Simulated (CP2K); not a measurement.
# InSi2H7 (SMILES [SiH3][SiH2][InH2]) at BLYP-D3(BJ)/DZVP-MOLOPT-SR-GTH (core potential)

Aim: the energy change on altering one bond length of InSi2H7 at BLYP-D3(BJ)/DZVP-MOLOPT-SR-GTH (core potential), from 2 runs. 

The calculation is run with CP2K 2026.2.

## Step 1: The molecule

The species is InSi2H7 (10 atoms), meant as a singlet with charge 0. SMILES: `[SiH3][SiH2][InH2]`. Geometry: relaxed at PBE0-D4/def2-TZVP.

Bond lengths: Si1–Si2 2.339 Å, Si2–In3 2.571 Å, Si1–H4 1.488 Å, Si1–H5 1.489 Å, Si1–H6 1.489 Å, Si2–H7 1.491 Å, Si2–H8 1.492 Å, In3–H9 1.728 Å, In3–H10 1.728 Å. Some angles: Si1–Si2–In3 110.2°, Si1–Si2–H7 108.2°, Si1–Si2–H8 107.8°, In3–Si2–H7 111.9°, In3–Si2–H8 111.1°, Si2–Si1–H4 112.1°, Si2–Si1–H5 109.8°, Si2–Si1–H6 109.8°, Si2–In3–H9 121.0°, Si2–In3–H10 120.2°.

## Step 2: The energy at BLYP-D3(BJ)/DZVP-MOLOPT-SR-GTH (core potential)

File job.inp:

```
&GLOBAL
 PROJECT_NAME job
 RUN_TYPE ENERGY
 PRINT_LEVEL MEDIUM
&END GLOBAL

&FORCE_EVAL
 METHOD Quickstep
 &DFT
  BASIS_SET_FILE_NAME BASIS_MOLOPT
  POTENTIAL_FILE_NAME GTH_POTENTIALS
  &QS
   METHOD GPW
   EPS_DEFAULT 1.0E-10
  &END QS
  &MGRID
   CUTOFF 400
   REL_CUTOFF 50
   NGRIDS 4
  &END MGRID
  &POISSON
   PERIODIC NONE
   POISSON_SOLVER MULTIPOLE
  &END POISSON
  &SCF
   SCF_GUESS ATOMIC
   EPS_SCF 1.0E-06
   MAX_SCF 100
   ADDED_MOS 10
   &DIAGONALIZATION
    ALGORITHM STANDARD
   &END DIAGONALIZATION
   &MIXING
    METHOD BROYDEN_MIXING
    ALPHA 0.3
    NBUFFER 8
   &END MIXING
  &END SCF
  &XC
   &XC_FUNCTIONAL BLYP
   &END XC_FUNCTIONAL
   &VDW_POTENTIAL
    POTENTIAL_TYPE PAIR_POTENTIAL
    &PAIR_POTENTIAL
     TYPE DFTD3(BJ)
     PARAMETER_FILE_NAME dftd3.dat
     REFERENCE_FUNCTIONAL BLYP
     R_CUTOFF 15
    &END PAIR_POTENTIAL
   &END VDW_POTENTIAL
  &END XC
  &PRINT
   &MOMENTS
    PERIODIC F
    REFERENCE COM
    MAX_MOMENT 1
   &END MOMENTS
   &MO ON
    ENERGIES T
    OCCUPATION_NUMBERS T
    NDIGITS 6
    &EACH
     QS_SCF 0
    &END EACH
    ADD_LAST NUMERIC
   &END MO
   &HIRSHFELD OFF
   &END HIRSHFELD
  &END PRINT
 &END DFT
 &SUBSYS
  &CELL
   ABC 12.8 10.9 11.7
   PERIODIC NONE
  &END CELL
  &COORD
   Si    -1.450900     0.732300    -0.821600
   Si     0.023100    -0.982700    -0.222400
   In     1.884800    -0.062700     1.293100
   H     -2.541100     0.248700    -1.711500
   H     -0.707700     1.812100    -1.527500
   H     -2.065700     1.320500     0.400500
   H     -0.761300    -2.056900     0.451800
   H      0.588700    -1.557900    -1.477300
   H      1.761400    -0.160900     3.013900
   H      3.268800     0.707500     0.601100
  &END COORD
  &TOPOLOGY
   &CENTER_COORDINATES
   &END CENTER_COORDINATES
  &END TOPOLOGY
  &KIND Si
   BASIS_SET DZVP-MOLOPT-SR-GTH-q4
   POTENTIAL GTH-BLYP-q4
  &END KIND
  &KIND In
   BASIS_SET DZVP-MOLOPT-SR-GTH-q13
   POTENTIAL GTH-BLYP-q13
  &END KIND
  &KIND H
   BASIS_SET DZVP-MOLOPT-SR-GTH-q1
   POTENTIAL GTH-BLYP-q1
  &END KIND
 &END SUBSYS
&END FORCE_EVAL
```

Run with:

```console
$ OMP_NUM_THREADS=1 cp2k.psmp -i job.inp -o job.out
```

Standard output:

```text
CP2K| version string:                                       CP2K version 2026.2
[...]
 GLOBAL| Method name                                                        CP2K
[...]
 GLOBAL| Run type                                                         ENERGY
[...]
 DFT| Spin restricted Kohn-Sham (RKS) calculation                            RKS
 DFT| Multiplicity                                                             1
[...]
 DFT| Charge                                                                   0
[...]
 FUNCTIONAL| BECKE88:
 FUNCTIONAL| LYP:
[...]
 QS| Method:                                                                 GPW
[...]
 QS| Density cutoff [a.u.]:                                                200.0
[...]
 QS| Relative density cutoff [a.u.]:                                        25.0
[...]
                             - Atoms:                                         10
[...]
                             - Spherical basis functions:                     86
[...]
 Number of electrons:                                                         28
[...]
     1 NoMix/Diag. 0.30E+00    1.4     1.15384042       -67.0210856622 -6.70E+01
[...]
    18 Broy./Diag. 0.30E+00    1.8     0.00000092       -67.9799234008  5.85E-06
  *** SCF run converged in    18 steps ***
[...]
  Overlap energy of the core charge distribution:               0.00000010555500
  Self energy of the core charge distribution:               -120.34028334154779
  Core Hamiltonian energy:                                     35.94856810755334
  Hartree energy:                                              28.54216627683574
  Exchange-correlation energy:                                -12.11224632717980
  Dispersion energy:                                           -0.01812822203333
  Total energy:                                               -67.97992340081683
[...]
                     Mulliken Population Analysis
 #  Atom  Element  Kind  Atomic population                           Net charge
       1     Si       1          4.160490                             -0.160490
       2     Si       1          4.133259                             -0.133259
       3     In       2         13.068380                             -0.068380
       4     H        3          0.960785                              0.039215
       5     H        3          0.962294                              0.037706
       6     H        3          0.962670                              0.037330
       7     H        3          0.962399                              0.037601
       8     H        3          0.962195                              0.037805
       9     H        3          0.913751                              0.086249
      10     H        3          0.913778                              0.086222
 # Total charge                             28.000000                  0.000000
[...]
  Dipole moment [Debye]
    X=  0.4942989E-01 Y= -0.1925619E+00 Z= -0.5885622E-02  Total=      0.1988920
 ENERGY| Total FORCE_EVAL ( QS ) energy [hartree]            -67.979923400816830
[...]
```

Run time: 34 s. Hardware: 1 thread of Arm Neoverse V2, shared host; peak memory 2.2 GiB.

## Step 3: The distorted shape, same level

File calc.inp:

```
&FORCE_EVAL
    METHOD Quickstep
    &DFT
        BASIS_SET_FILE_NAME BASIS_MOLOPT
        POTENTIAL_FILE_NAME GTH_POTENTIALS
        CHARGE 0
        MULTIPLICITY 1
        &QS
            METHOD GPW
            EPS_DEFAULT 1.0E-10
        &END QS
        &MGRID
            CUTOFF 400
            REL_CUTOFF 50
            NGRIDS 4
        &END MGRID
        &POISSON
            PERIODIC NONE
            POISSON_SOLVER MULTIPOLE
        &END POISSON
        &SCF
            SCF_GUESS ATOMIC
            EPS_SCF 1.0E-06
            MAX_SCF 40
            &OT ON
                MINIMIZER CG
                PRECONDITIONER FULL_ALL
            &END OT
            &OUTER_SCF
                EPS_SCF 1.0E-06
                MAX_SCF 10
            &END OUTER_SCF
        &END SCF
        &XC
            &XC_FUNCTIONAL BLYP
            &END XC_FUNCTIONAL
            &VDW_POTENTIAL
                POTENTIAL_TYPE PAIR_POTENTIAL
                &PAIR_POTENTIAL
                    TYPE DFTD3(BJ)
                    PARAMETER_FILE_NAME dftd3.dat
                    REFERENCE_FUNCTIONAL BLYP
                    R_CUTOFF 15
                &END PAIR_POTENTIAL
            &END VDW_POTENTIAL
        &END XC
        &PRINT
            &MOMENTS
                PERIODIC F
                REFERENCE COM
                MAX_MOMENT 1
            &END MOMENTS
            &MO_CUBES
                NLUMO 5
                NHOMO -1
                WRITE_CUBE F
            &END MO_CUBES
            &HIRSHFELD OFF
            &END HIRSHFELD
        &END PRINT
    &END DFT
    &SUBSYS
        &CELL
            ABC [angstrom] 12.8 10.9 12.2
            PERIODIC NONE
        &END CELL
        &COORD
            SCALED T
            Si   0.35822266   0.57841284   0.35812193
            Si   0.47337891   0.42107339   0.40723668
            In   0.61882422   0.50547706   0.53145799
            H    0.27305078   0.53404587   0.28517930
            H    0.41628516   0.67747706   0.30026127
            H    0.31019141   0.63237615   0.45829406
            H    0.41209766   0.32252294   0.46249898
            H    0.51756641   0.36830275   0.30437602
            H    0.60629148   0.49376523   0.71482070
            H    0.72694922   0.57613761   0.47473668
        &END COORD
        &KIND Si
            BASIS_SET DZVP-MOLOPT-SR-GTH-q4
            POTENTIAL GTH-BLYP-q4
        &END KIND
        &KIND In
            BASIS_SET DZVP-MOLOPT-SR-GTH-q13
            POTENTIAL GTH-BLYP-q13
        &END KIND
        &KIND H
            BASIS_SET DZVP-MOLOPT-SR-GTH-q1
            POTENTIAL GTH-BLYP-q1
        &END KIND
    &END SUBSYS
&END FORCE_EVAL
&GLOBAL
    PROJECT_NAME calc
    RUN_TYPE ENERGY
    PRINT_LEVEL MEDIUM
&END GLOBAL
```

Run with:

```console
$ OMP_NUM_THREADS=1 cp2k.psmp calc.inp > calc.out
```

Standard output:

```text
CP2K| version string:                                       CP2K version 2026.2
[...]
 GLOBAL| Method name                                                        CP2K
[...]
 GLOBAL| Run type                                                         ENERGY
[...]
 DFT| Spin restricted Kohn-Sham (RKS) calculation                            RKS
 DFT| Multiplicity                                                             1
[...]
 DFT| Charge                                                                   0
[...]
 FUNCTIONAL| BECKE88:
 FUNCTIONAL| LYP:
[...]
 QS| Method:                                                                 GPW
[...]
 QS| Density cutoff [a.u.]:                                                200.0
[...]
 QS| Relative density cutoff [a.u.]:                                        25.0
[...]
                             - Atoms:                                         10
[...]
                             - Spherical basis functions:                     86
[...]
 Number of electrons:                                                         28
[...]
     1 OT CG       0.15E+00    1.4     0.19350957       -65.5848074394 -6.56E+01
[...]
    27 OT CG       0.13E+00    1.5     0.00000064       -67.9509372848 -8.25E-11
  *** SCF run converged in    27 steps ***
[...]
  Overlap energy of the core charge distribution:               0.00000007294762
  Self energy of the core charge distribution:               -120.34028334154779
  Core Hamiltonian energy:                                     35.87253450229952
  Hartree energy:                                              28.59368408121527
  Exchange-correlation energy:                                -12.05749906348301
  Dispersion energy:                                           -0.01937353622825
  Total energy:                                               -67.95093728479662
[...]
                     Mulliken Population Analysis
 #  Atom  Element  Kind  Atomic population                           Net charge
       1     Si       1          4.152779                             -0.152779
       2     Si       1          4.113934                             -0.113934
       3     In       2         13.160451                             -0.160451
       4     H        3          0.959923                              0.040077
       5     H        3          0.961975                              0.038025
       6     H        3          0.961129                              0.038871
       7     H        3          0.960120                              0.039880
       8     H        3          0.960102                              0.039898
       9     H        3          0.861371                              0.138629
      10     H        3          0.908218                              0.091782
 # Total charge                             28.000000                  0.000000
[...]
  Dipole moment [Debye]
    X= -0.1440714E+00 Y= -0.1748259E+00 Z= -0.9443388E+00  Total=      0.9711315
[...]
 HOMO - LUMO gap [eV] :    3.066589
 ENERGY| Total FORCE_EVAL ( QS ) energy [hartree]            -67.950937284796623
[...]
```

Wall time 65 s (1 thread of Arm Neoverse V2, shared host); peak memory 1.3 GiB.

## Step 4: Outcome

Level: BLYP-D3(BJ)/DZVP-MOLOPT-SR-GTH (core potential).

| quantity | value |
| --- | --- |
| first shape: total energy | -67.97992 Eh |
| first shape: dipole moment | 0.20 D |
| first shape: HOMO energy | -6.03 eV |
| first shape: LUMO energy | -2.76 eV |
| first shape: HOMO–LUMO gap | 3.27 eV |
| first shape: dispersion energy | -47.60 kJ/mol |
| distorted shape: total energy | -67.95094 Eh |
| distorted shape: dipole moment | 0.97 D |
| distorted shape: HOMO energy | -5.89 eV |
| distorted shape: LUMO energy | -2.83 eV |
| distorted shape: HOMO–LUMO gap | 3.07 eV |
| distorted shape: dispersion energy | -50.87 kJ/mol |
| energy change with the In3–H9 bond stretched from 1.728 to 2.246 Å | 0.789 eV |

What this shows: With the In3–H9 bond stretched from 1.728 to 2.246 Å the energy rises by 0.79 eV (76.1 kJ/mol). The first shape isn't relaxed at this level, so the change isn't measured from a minimum.
